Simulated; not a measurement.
# AlGaSbN: lattice vibrations and screening

This session takes AlGaSbN and sets out to find the equilibrium cell, tighten the relaxation for response calculations and compute the phonons at Γ and, if it has a gap, its response to an electric field.

Computed with an electronic-structure code (DFT PBEsol, scalar-relativistic, plane waves, PAW, unless a step's input says otherwise).

## 1. The system as given

Symmetry: P3m1, No. 156, trigonal system. Conventional cell: a = 3.523 Å, b = 3.523 Å, c = 5.709 Å, α = 90.00°, β = 90.00°, γ = 120.00°. Al (site symmetry 3m) has 1 N at 2.12 Å and 3 Sb at 2.13 Å as nearest neighbours. Around Ga (site symmetry 3m) lie 3 N at 2.17 Å and 1 Sb at 2.20 Å. Sb (site symmetry 3m) has 3 Al at 2.13 Å and 1 Ga at 2.20 Å as nearest neighbours. Around N (site symmetry 3m) lie 1 Al at 2.12 Å and 3 Ga at 2.17 Å.

Structure file:

```xyz
4
Lattice="3.5230 0.0000 0.0000 -1.7615 3.0510 0.0000 0.0000 0.0000 5.7090" Properties=species:S:1:pos:R:3 pbc="T T T"
Al    0.0000    0.0000    5.7048
Ga    1.7615    1.0170    2.8384
Sb    1.7615    1.0170    0.6383
N     0.0000    0.0000    3.5861
```

This is a trial structure built by rule; it need not be a known or stable form of this composition.

## 2. Quick check of gap, pressure and forces

Contents of input.yaml:

```yaml
crystal:
  lattice:
    - [3.5229942905, 0.0, 0.0]
    - [-1.7614971452, 3.051002553, 0.0]
    - [0.0, 0.0, 5.7089710344]
  atoms:
    - { symbol: Al, position: [0.0, 0.0, 0.99926377] }
    - { symbol: Ga, position: [0.6666666667, 0.3333333333, 0.49717421] }
    - { symbol: Sb, position: [0.6666666667, 0.3333333333, 0.11180364] }
    - { symbol: "N", position: [0.0, 0.0, 0.62815839] }
basis:
  ecutwfc: 420
kpoints:
  mp_grid: { grid: [6, 6, 4] }
hamiltonian:
  xc: pbesol
scf:
  occupations: { method: gaussian, width: 0.1 }
output:
  forces: true
  stress: true
  eigenvalues: true
```

Launch:

```sh
dft run input.yaml --threads 2 --pin off --max-ram 6144MiB --backend cpu --events-out ev --progress --plain --runs-dir out
```

The program printed, shortened:

```text
Warning: RAYON_NUM_THREADS=2 ignored (pool sized by the plan → 2); use --threads N
[...]
Pseudopotentials: kind: paw
Pseudopotential: Al, paw, valence charge 3, recommended cutoff 420 eV (normal), Al.paw
Pseudopotential: Ga, paw, valence charge 13, recommended cutoff 420 eV (normal), Ga.paw
Pseudopotential: Sb, paw, valence charge 15, recommended cutoff 420 eV (normal), Sb.paw
Pseudopotential: N, paw, valence charge 5, recommended cutoff 420 eV (normal), N.paw
Functional definition: PBEsol
[...]
Crystal: 4 atoms, lattice volume = 61.364 Å³
Basis set: ecut = 420 eV, 1165 PW (Γ), exchange–correlation on 48×48×80 points (8 copies of the dense FFT grid, shifted against one another)
[...]
SCF converged after 7 iterations
Free energy (F): -11048.668534 eV
[...]
E sigma→0 (E₀):  -11048.668014 eV
Entropy (-TS):   -0.001040 eV (-0.260 meV/atom)
Fermi energy:    11.169391 eV
[...]
--- Forces (eV/Å), atoms counted from 1 ---
  atom   1  Al    -0.00000000    -0.00000000    -9.16155491
  atom   2  Ga     0.00000000     0.00000000     7.49989890
  atom   3  Sb     0.00000000     0.00000000     1.33131708
  atom   4  N      0.00000000     0.00000000     0.33050378
[...]
--- Stress (GPa, compression-positive) ---
       55.601671       0.000000       0.000000
        0.000000      55.601671       0.000000
        0.000000       0.000000      37.640788
  P = ⅓ Tr σ = 49.6147 GPa (496.147 kbar)
--- Band table (eV; the first three rows and the last of 24) ---
[... band rows left out ...]
[...]
```

Wall time 2.1 s (2 threads of Arm Neoverse V1, shared host); peak memory 0.36 GiB.

The probe gives pressure 49.6 GPa, largest force 9.16 eV/Å, gap on this mesh none (metal). Stress or forces are large, so a loose relaxation on a coarse mesh comes first.

## 3. A loose first relaxation

input.yaml, as its differences from that of step 2:

```diff
@@ -22 +22,6 @@
   eigenvalues: true
+relax:
+  adjacent_minimum: "off"
+  f_tol: 0.05
+  max_steps: 80
+  cell: { stress_tol: 0.5 }
```

Launch:

```sh
dft run input.yaml --threads 2 --pin off --max-ram 6144MiB --backend cpu --events-out ev --progress --plain --runs-dir out
```

The program printed:

```text
Warning: RAYON_NUM_THREADS=2 ignored (pool sized by the plan → 2); use --threads N
Engine: dft, aarch64-unknown-linux-gnu
[... 6 set-up lines as earlier in the session ...]
  exchange = pbesol_x
  correlation = pbesol_c
Crystal: 4 atoms, lattice volume = 61.364 Å³
Basis set: ecut = 420 eV, 1165 PW (Γ), exchange–correlation on 48×48×80 points (8 copies of the dense FFT grid, shifted against one another)
Bands: 22, of which v1, the nominal top of the filled ones, is band 18 counted from 1 (17 counted from 0)
Symmetry: 6 space group operations
Space group: P3m1 (ITA 156), of the structure as read, at distance tolerance 3.9e-5 Å
k-points: 24 of 144 (time reversal used)
Non-local potential: Al, projectors of the file, l = 0: 2, l = 1: 2, l = 2: 1
Non-local potential: Ga, projectors of the file, l = 0: 2, l = 1: 2, l = 2: 3, l = 3: 1
Non-local potential: Sb, projectors of the file, l = 0: 2, l = 1: 2, l = 2: 2, l = 3: 2
Non-local potential: N, projectors of the file, l = 0: 2, l = 1: 2, l = 2: 1
PAW form: soft (Blöchl's): semilocal exchange-correlation on the pseudo side does not see the compensation charge
PAW frozen core: Al, regenerated for the run's functional, and the local potential with it (the file was generated under x = pbe(κ = 0.804, μ = 0.2195149727645171), c = pbe(β = 0.06672455060314922))
PAW frozen core: Ga, regenerated for the run's functional, and the local potential with it (the file was generated under x = pbe(κ = 0.804, μ = 0.2195149727645171), c = pbe(β = 0.06672455060314922))
PAW frozen core: Sb, regenerated for the run's functional, and the local potential with it (the file was generated under x = pbe(κ = 0.804, μ = 0.2195149727645171), c = pbe(β = 0.06672455060314922))
PAW frozen core: N, regenerated for the run's functional, and the local potential with it (the file was generated under x = pbe(κ = 0.804, μ = 0.2195149727645171), c = pbe(β = 0.06672455060314922))
PAW one-centre angular grid: Al, 110 points (default); XC on 64 Gauss nodes
PAW one-centre angular grid: Ga, 590 points (default); XC on 64 Gauss nodes
PAW one-centre angular grid: Sb, 590 points (default); XC on 64 Gauss nodes
PAW one-centre angular grid: N, 110 points (default); XC on 64 Gauss nodes
Initial density: superposition of atomic densities (neutral atoms: chi_scale 0, normalization atom), corrected by the library's trained network
Initial wavefunctions: pseudopotential atomic-orbital guess
Functional: x = pbesol(κ = 0.804, μ = 0.12345679012345678), c = pbesol(β = 0.046)
SCF iter   1: F=—  HF=-11048.683088 eV  |F-HF|=—  |Δ(HF+E_count)|=         —  Δρ=9.82e-3  dr2=6.42e-2  ethr=1.77e-3  ⟨swp⟩=6.4  Hψ=2689  notcnv=0
preconditioner: auto → Resta (q_TF=auto, 2.496 Å⁻¹)  ε∞=4.3  [insulator: Δε(μ)=0.861 eV  Ē_g=13.353 eV  σ=0.100 eV  W_gap=0.55  n_scr=22 (ndim 8)  ℏωp=24.2 eV  f_vac=0.005  D(μ)=0.20/eV (n_scr^D=0)  ε∞_Penn≈4.3]
SCF iter   2: F=—  HF=-11048.669941 eV  |F-HF|=—  |Δ(HF+E_count)|=   1.31e-2  Δρ=3.15e-3  dr2=6.02e-3  ethr=1.78e-4  ⟨swp⟩=2.0  Hψ=921  notcnv=0
SCF iter   3: F=—  HF=-11048.668818 eV  |F-HF|=—  |Δ(HF+E_count)|=   1.12e-3  Δρ=1.51e-3  dr2=1.38e-3  ethr=1.67e-5  ⟨swp⟩=2.2  Hψ=739  notcnv=0
SCF iter   4: F=—  HF=-11048.668591 eV  |F-HF|=—  |Δ(HF+E_count)|=   2.27e-4  Δρ=5.62e-4  dr2=1.87e-4  ethr=3.83e-6  ⟨swp⟩=2.6  Hψ=844  notcnv=0
SCF iter   5: F=—  HF=-11048.668531 eV  |F-HF|=—  |Δ(HF+E_count)|=   5.94e-5  Δρ=1.51e-4  dr2=1.77e-5  ethr=5.19e-7  ⟨swp⟩=2.3  Hψ=809  notcnv=0
SCF iter   6: F=—  HF=-11048.668534 eV  |F-HF|=—  |Δ(HF+E_count)|=   2.70e-6  Δρ=4.62e-5  dr2=1.43e-6  ethr=4.93e-8  ⟨swp⟩=2.0  Hψ=832  notcnv=0
SCF iter   7: F=-11048.668534 eV  HF=-11048.668534 eV  |F-HF|=3.38e-8  |Δ(HF+E_count)|=   4.88e-7  Δρ=1.11e-5  dr2=8.55e-8  ethr=2.78e-10  ⟨swp⟩=4.3  Hψ=2437  notcnv=0
SCF 1 converged in 7 iterations: F = -11048.668534 eV  dr2 = 8.55e-8
relax step   1: F+E_penalty+E_count = -11048.66853445 eV  Δ(F+E_penalty+E_count) = +0.000e0 eV  max|allowed force component| = 9.162e0 eV/Å  Δτ_max = 0.0000 Å  P = +49.615 GPa  Ω = 61.364 Å³  (7 SCF iters, dr2 threshold 1.00e-7 eV, accepted)
Crystal: 4 atoms, lattice volume = 67.770 Å³
Basis set: ecut = 420 eV, 1327 PW (Γ), exchange–correlation on 48×48×80 points (8 copies of the dense FFT grid, shifted against one another)
Initial density: handed on by an earlier stage of this run
Initial wavefunctions: those handed on with the density
iter 1 solved again at ethr=7.56e-4 eV; its pass at ethr=3.10e-3 eV (dr2=2.72e-1 eV) is discarded
SCF iter   1: F=—  HF=-11052.476336 eV  |F-HF|=—  |Δ(HF+E_count)|=         —  Δρ=2.39e-2  dr2=2.71e-1  ethr=7.56e-4  ⟨swp⟩=1.0  Hψ=3557  notcnv=0
preconditioner: auto → Resta (q_TF=auto, 2.455 Å⁻¹)  ε∞=4.1  [insulator: Δε(μ)=0.378 eV  Ē_g=13.116 eV  σ=0.100 eV  W_gap=0.84  n_scr=22 (ndim 8)  ℏωp=23.0 eV  f_vac=0.016  D(μ)=0.31/eV (n_scr^D=0)  ε∞_Penn≈4.1]
SCF iter   2: F=—  HF=-11052.420116 eV  |F-HF|=—  |Δ(HF+E_count)|=   5.62e-2  Δρ=1.13e-2  dr2=4.84e-2  ethr=7.53e-4  ⟨swp⟩=2.6  Hψ=800  notcnv=0
preconditioner: auto → LDOS  [insulator: Δε(μ)=0.128 eV  Ē_g=13.015 eV  σ=0.100 eV  W_gap=0.63  n_scr=22 (ndim 8)  ℏωp=23.0 eV  f_vac=0.013  D(μ)=0.49/eV (n_scr^D=2)  ε∞_Penn≈4.1  β→1.0]
SCF iter   3: F=—  HF=-11052.414882 eV  |F-HF|=—  |Δ(HF+E_count)|=   5.23e-3  Δρ=3.78e-3  dr2=9.02e-3  ethr=1.34e-4  ⟨swp⟩=2.2  Hψ=1062  notcnv=0
SCF iter   4: F=—  HF=-11052.412860 eV  |F-HF|=—  |Δ(HF+E_count)|=   2.02e-3  Δρ=7.88e-4  dr2=9.74e-4  ethr=2.51e-5  ⟨swp⟩=2.0  Hψ=872  notcnv=0
SCF iter   5: F=—  HF=-11052.412650 eV  |F-HF|=—  |Δ(HF+E_count)|=   2.10e-4  Δρ=2.75e-4  dr2=9.21e-5  ethr=2.71e-6  ⟨swp⟩=2.0  Hψ=894  notcnv=0
SCF iter   6: F=—  HF=-11052.412696 eV  |F-HF|=—  |Δ(HF+E_count)|=   4.53e-5  Δρ=8.80e-5  dr2=6.39e-6  ethr=2.56e-7  ⟨swp⟩=2.0  Hψ=837  notcnv=0
SCF iter   7: F=—  HF=-11052.412695 eV  |F-HF|=—  |Δ(HF+E_count)|=   1.00e-6  Δρ=3.21e-5  dr2=2.08e-6  ethr=1.78e-8  ⟨swp⟩=2.0  Hψ=872  notcnv=0
SCF iter   8: F=-11052.412694 eV  HF=-11052.412694 eV  |F-HF|=2.68e-8  |Δ(HF+E_count)|=   4.18e-7  Δρ=9.48e-6  dr2=6.15e-8  ethr=1.11e-9  ⟨swp⟩=3.7  Hψ=2403  notcnv=0
SCF 2 converged in 8 iterations: F = -11052.412694 eV  dr2 = 6.15e-8
relax step   2: F+E_penalty+E_count = -11052.41269434 eV  Δ(F+E_penalty+E_count) = -3.744e0 eV  max|allowed force component| = 5.551e0 eV/Å  Δτ_max = 0.1966 Å  P = +19.339 GPa  Ω = 67.770 Å³  energy of the carried Pulay correction = -8.095e-3 eV  (8 SCF iters, dr2 threshold 4.00e-7 eV, accepted)
Crystal: 4 atoms, lattice volume = 71.046 Å³
Basis set: ecut = 420 eV, 1389 PW (Γ), exchange–correlation on 48×48×80 points (8 copies of the dense FFT grid, shifted against one another)
iter 1 solved again at ethr=1.06e-3 eV; its pass at ethr=3.10e-3 eV (dr2=3.83e-1 eV) is discarded
SCF iter   1: F=—  HF=-11053.777898 eV  |F-HF|=—  |Δ(HF+E_count)|=         —  Δρ=1.96e-2  dr2=3.79e-1  ethr=1.06e-3  ⟨swp⟩=1.0  Hψ=3287  notcnv=0
preconditioner: auto → Kerker (q_TF=auto, 2.436 Å⁻¹)  [metal: Δε(μ)=0.072 eV  Ē_g=12.803 eV  σ=0.100 eV  W_gap=0.36  n_scr=22 (ndim 8)  ℏωp=22.5 eV  f_vac=0.008  D(μ)=1.58/eV (n_scr^D=8)]
SCF iter   2: F=—  HF=-11053.728317 eV  |F-HF|=—  |Δ(HF+E_count)|=   4.96e-2  Δρ=8.24e-3  dr2=4.77e-2  ethr=1.05e-3  ⟨swp⟩=2.1  Hψ=702  notcnv=0
SCF iter   3: F=—  HF=-11053.721505 eV  |F-HF|=—  |Δ(HF+E_count)|=   6.81e-3  Δρ=3.42e-3  dr2=1.10e-2  ethr=1.32e-4  ⟨swp⟩=2.0  Hψ=907  notcnv=0
SCF iter   4: F=—  HF=-11053.720358 eV  |F-HF|=—  |Δ(HF+E_count)|=   1.15e-3  Δρ=8.05e-4  dr2=5.62e-4  ethr=3.06e-5  ⟨swp⟩=2.1  Hψ=805  notcnv=0
SCF iter   5: F=—  HF=-11053.720225 eV  |F-HF|=—  |Δ(HF+E_count)|=   1.33e-4  Δρ=4.97e-4  dr2=1.96e-4  ethr=1.56e-6  ⟨swp⟩=2.0  Hψ=826  notcnv=0
SCF iter   6: F=—  HF=-11053.720243 eV  |F-HF|=—  |Δ(HF+E_count)|=   1.73e-5  Δρ=1.32e-4  dr2=2.16e-5  ethr=5.45e-7  ⟨swp⟩=2.7  Hψ=744  notcnv=0
SCF iter   7: F=—  HF=-11053.720248 eV  |F-HF|=—  |Δ(HF+E_count)|=   4.99e-6  Δρ=4.04e-5  dr2=2.06e-6  ethr=6.00e-8  ⟨swp⟩=2.4  Hψ=780  notcnv=0
SCF iter   8: F=-11053.720248 eV  HF=-11053.720248 eV  |F-HF|=1.86e-8  |Δ(HF+E_count)|=   5.85e-7  Δρ=1.10e-5  dr2=1.23e-7  ethr=1.11e-9  ⟨swp⟩=7.2  Hψ=2799  notcnv=0
SCF 3 converged in 8 iterations: F = -11053.720248 eV  dr2 = 1.23e-7
relax step   3: F+E_penalty+E_count = -11053.72024829 eV  Δ(F+E_penalty+E_count) = -1.308e0 eV  max|allowed force component| = 1.610e0 eV/Å  Δτ_max = 0.1912 Å  P = +7.759 GPa  Ω = 71.046 Å³  energy of the carried Pulay correction = -1.193e-2 eV  (8 SCF iters, dr2 threshold 4.00e-7 eV, accepted)
[... from here on, the SCF cycles and remarks between the steps are left out ...]
relax step   4: F+E_penalty+E_count = -11054.05836852 eV  Δ(F+E_penalty+E_count) = -3.381e-1 eV  max|allowed force component| = 6.106e-1 eV/Å  Δτ_max = 0.1037 Å  P = +1.224 GPa  Ω = 73.752 Å³  energy of the carried Pulay correction = -1.497e-2 eV  (8 SCF iters, dr2 threshold 4.00e-7 eV, accepted)
relax step   5: F+E_penalty+E_count = -11054.09401288 eV  Δ(F+E_penalty+E_count) = -3.564e-2 eV  max|allowed force component| = 4.891e-1 eV/Å  Δτ_max = 0.0174 Å  P = -1.150 GPa  Ω = 74.706 Å³  energy of the carried Pulay correction = -1.601e-2 eV  (7 SCF iters, dr2 threshold 4.00e-7 eV, accepted)
relax step   6: F+E_penalty+E_count = -11054.10550583 eV  Δ(F+E_penalty+E_count) = -1.149e-2 eV  max|allowed force component| = 1.202e-1 eV/Å  Δτ_max = 0.0186 Å  P = -0.550 GPa  Ω = 74.400 Å³  energy of the carried Pulay correction = -1.567e-2 eV  (6 SCF iters, dr2 threshold 4.00e-7 eV, accepted)
relax step   7: F+E_penalty+E_count = -11054.10757862 eV  Δ(F+E_penalty+E_count) = -2.073e-3 eV  max|allowed force component| = 7.659e-2 eV/Å  Δτ_max = 0.0075 Å  P = -0.051 GPa  Ω = 74.015 Å³  energy of the carried Pulay correction = -1.525e-2 eV  (5 SCF iters, dr2 threshold 4.00e-7 eV, accepted)
relax step   8: F+E_penalty+E_count = -11054.10789932 eV  Δ(F+E_penalty+E_count) = -3.207e-4 eV  max|allowed force component| = 1.375e-2 eV/Å  Δτ_max = 0.0036 Å  P = -0.014 GPa  Ω = 73.921 Å³  energy of the carried Pulay correction = -1.515e-2 eV  (4 SCF iters, dr2 threshold 3.67e-7 eV, accepted)
relax step   9: F+E_penalty+E_count = -11054.15453064 eV  Δ(F+E_penalty+E_count) = -4.663e-2 eV  max|allowed force component| = 2.487e-2 eV/Å  Δτ_max = 0.0000 Å  P = +0.753 GPa  Ω = 73.921 Å³  stress off target by 1.41e0 GPa  SCF on the basis re-selected at this cell (its energy is not comparable with the rows above)  (7 SCF iters)
relax step  10: F+E_penalty+E_count = -11054.15612516 eV  Δ(F+E_penalty+E_count) = -1.595e-3 eV  max|allowed force component| = 6.253e-3 eV/Å  Δτ_max = 0.0035 Å  P = +0.142 GPa  Ω = 74.415 Å³  energy of the carried Pulay correction = -5.465e-4 eV  (5 SCF iters, dr2 threshold 4.00e-7 eV, accepted)
iter 1 solved again at ethr=3.76e-7 eV; its pass at ethr=3.10e-3 eV (dr2=1.35e-4 eV) is discarded
SCF iter   1: F=—  HF=-11054.156618 eV  |F-HF|=—  |Δ(HF+E_count)|=         —  Δρ=1.16e-4  dr2=5.00e-7  ethr=3.76e-7  ⟨swp⟩=3.0  Hψ=3955  notcnv=0
preconditioner: auto → Resta (q_TF=auto, 2.417 Å⁻¹)  ε∞=4.1  [insulator: Δε(μ)=0.115 eV  Ē_g=12.418 eV  σ=0.100 eV  W_gap=0.56  n_scr=22 (ndim 8)  ℏωp=21.9 eV  f_vac=0.002  D(μ)=0.77/eV (n_scr^D=2)  ε∞_Penn≈4.1]
SCF iter   2: F=—  HF=-11054.156646 eV  |F-HF|=—  |Δ(HF+E_count)|=   2.84e-5  Δρ=5.81e-5  dr2=1.49e-7  ethr=1.39e-9  ⟨swp⟩=2.5  Hψ=943  notcnv=0
SCF iter   3: F=—  HF=-11054.156652 eV  |F-HF|=—  |Δ(HF+E_count)|=   6.34e-6  Δρ=2.06e-5  dr2=4.26e-8  ethr=4.13e-10  ⟨swp⟩=2.8  Hψ=886  notcnv=0
SCF iter   4: F=-11054.156653 eV  HF=-11054.156653 eV  |F-HF|=2.21e-8  |Δ(HF+E_count)|=   8.17e-7  Δρ=3.67e-6  dr2=3.91e-9  ethr=1.11e-11  ⟨swp⟩=3.8  Hψ=2264  notcnv=0
SCF 11 converged in 4 iterations: F = -11054.156653 eV  dr2 = 3.91e-9
relax step  11: F+E_penalty+E_count = -11054.15665306 eV  Δ(F+E_penalty+E_count) = -5.279e-4 eV  max|allowed force component| = 6.396e-3 eV/Å  Δτ_max = 0.0000 Å  P = +0.142 GPa  Ω = 74.415 Å³  stress off target by 3.73e-1 GPa  SCF on the basis re-selected at this cell (its energy is not comparable with the rows above)  (4 SCF iters)
basis re-selected at this cell: Δ(F+E_penalty+E_count) = -5.279e-4 eV, ΔP = -0.000 GPa vs the last step (what re-selecting the basis moved, of the pressure what is left beyond the Pulay correction that the steps carried, after the strain that the cell walked since its last selection, with what the two solves' SCF thresholds leave and, on support functions, any second-order correction that the steps lacked; it is no measure of the basis error at this ecutwfc). This SCF's stress stands 3.73e-1 GPa from its target on what of the cell is left free (relax.cell.stress_tol is 5.00e-1 GPa) and its largest allowed force component is 6.40e-3 eV/Å (relax.f_tol is 5.00e-2 eV/Å): within both
SCF converged after 4 iterations
Free energy (F): -11054.156653 eV
Harris-Foulkes:  -11054.156653 eV  (|F-HF|=2.21e-8)
Internal energy: -11054.152802 eV  (E = F + TS)
E sigma→0 (E₀):  -11054.154728 eV
Entropy (-TS):   -0.003851 eV (-0.963 meV/atom)
Fermi energy:    9.065762 eV
--- Per-component energies (eV) ---
  E_band       = -217.114424
  E_kinetic    = 474.966946
  E_local      = -4014.561539  (includes V_loc(G=0)·N_el)
  E_nonlocal   = 849.904111
  E_hartree    = 1832.894203
  E_xc         = -303.878379
  E_vxc        = -258.622348  (∫ρ·V_xc dr)
  E_paw        = -7029.909957  (= ΣΔE_a)
  E_vpaw       = -934.590619  (= ΣTr[D̂ρ^β])
  E_aug_tail   = -0.000044  (compensation charges beyond the density's cutoff)
  E_ewald      = -2864.810217
  E_core_change = 1.242073  (= ΣΔE_core)
  E_smearing   = -0.003851  (= −TS)
  E_closure    = -0.000000  (closes the sum)
  Σ components = -11054.156653   (vs F -11054.156653, Δ=0.00e0)
--- Forces (eV/Å), atoms counted from 1 ---
  atom   1  Al     0.00000000    -0.00000000    -0.00088719
  atom   2  Ga    -0.00000000    -0.00000000     0.00225233
  atom   3  Sb    -0.00000000     0.00000000     0.00503194
  atom   4  N     -0.00000000     0.00000000    -0.00639512
  max |Σ_I F_I| component: 1.96e-6 eV/Å
--- Stress (GPa, compression-positive) ---
        0.025850      -0.000000       0.000000
       -0.000000       0.025850       0.000000
        0.000000       0.000000       0.373284
  P = ⅓ Tr σ = 0.1417 GPa (1.417 kbar)
--- Band table (eV; the first three rows and the last of 24) ---
  k-point 0: bands = ["-19.6667", "-19.6564", "-19.6564", "-19.6226", "-19.6226", "-7.2095", "-6.5733", "-6.5733", "-6.5131", "-6.5131", "-6.2254", "-2.5519", "1.5173", "5.8573", "5.8573", "6.3449", "6.7918", "10.6464", "10.6464", "13.0068", "13.9122", "13.9122"]
  k-point 1: bands = ["-19.6667", "-19.6564", "-19.6564", "-19.6226", "-19.6226", "-7.2078", "-6.5734", "-6.5734", "-6.5132", "-6.5132", "-6.2016", "-2.7178", "2.0720", "5.0930", "5.8631", "5.8631", "7.8254", "10.6385", "10.6385", "11.7845", "13.9940", "13.9940"]
  k-point 2: bands = ["-19.6666", "-19.6564", "-19.6564", "-19.6226", "-19.6226", "-7.2062", "-6.5734", "-6.5734", "-6.5132", "-6.5132", "-6.1768", "-2.8684", "3.0445", "3.8943", "5.8691", "5.8691", "8.4810", "10.6303", "10.6303", "10.9074", "14.2140", "14.2140"]
  k-point 23: bands = ["-19.6645", "-19.6611", "-19.6458", "-19.6092", "-19.6080", "-7.1447", "-6.5967", "-6.5622", "-6.5330", "-6.4761", "-5.0986", "-0.0279", "1.2959", "3.1808", "3.3878", "4.9770", "5.5822", "7.0439", "10.3796", "10.7245", "11.2461", "12.5822"]
--- Relaxed structure (9 steps of the walk, 9 accepted, 2 SCFs on fresh bases) ---
  F+E_penalty+E_count = -11054.15665306 eV   max|allowed force component| = 6.396e-3 eV/Å   (the final SCF, on the basis selected at the relaxed cell)
  cell:  # Å, volume = 74.4149 Å³
    - [3.6299522091310688, -2.97439324979573e-11, 6.672628328751262e-17]
    - [-1.8149761045397754, 3.1436308276458207, -1.472827843966477e-17]
    - [1.0812916147702771e-16, 3.486915937043132e-17, 6.5211983913931455]
  atoms:
    - { symbol: Al, position: [-4.670746066604988e-17, -6.117307566905911e-18, 0.9109240388950345] }
    - { symbol: Ga, position: [0.6666666666666665, 0.3333333333333333, 0.5572088423144226] }
    - { symbol: Sb, position: [0.6666666666666665, 0.3333333333333333, 0.14313764801016082] }
    - { symbol: N, position: [-2.840537994082157e-17, -2.0974446103560184e-19, 0.6251294807803817] }
```

It took 27 s on 2 threads of Arm Neoverse V1, shared host; peak memory 0.41 GiB.

Step by step:

```csv
step,energy from step 1 (eV/cell),largest force component (eV/Å),pressure (GPa),volume (Å³)
1,0.0000,9.1616,49.61,61.36
2,-3.7442,5.5507,19.34,67.77
3,-5.0517,1.6104,7.76,71.05
4,-5.3898,0.6106,1.22,73.75
5,-5.4255,0.4891,-1.15,74.71
6,-5.4370,0.1202,-0.55,74.40
7,-5.4390,0.0766,-0.05,74.01
8,-5.4394,0.0138,-0.01,73.92
9,-5.4860,0.0249,0.75,73.92
10,-5.4876,0.0063,0.14,74.41
11,-5.4881,0.0064,0.14,74.41
```

Step 1 is the start. Steps 9, 11 each repeat the geometry before them on a plane-wave basis chosen anew, so the energy can jump there without any move.

|  | before | after | change |
| --- | --- | --- | --- |
| a (Å) | 3.523 | 3.630 | +3.0 % |
| b (Å) | 3.523 | 3.630 | +3.0 % |
| c (Å) | 5.709 | 6.521 | +14.2 % |
| volume (Å³/atom) | 15.34 | 18.60 | +21.3 % |
| shortest distance (Å) | 2.119 | 1.864 | -12.0 % |
| space group (0.01 Å) | P3m1 | P3m1 | same |

Forces and stress were held to the start's 6 operations: a distortion of lower symmetry was not tested.

(Part 1 of 4 ends here.)
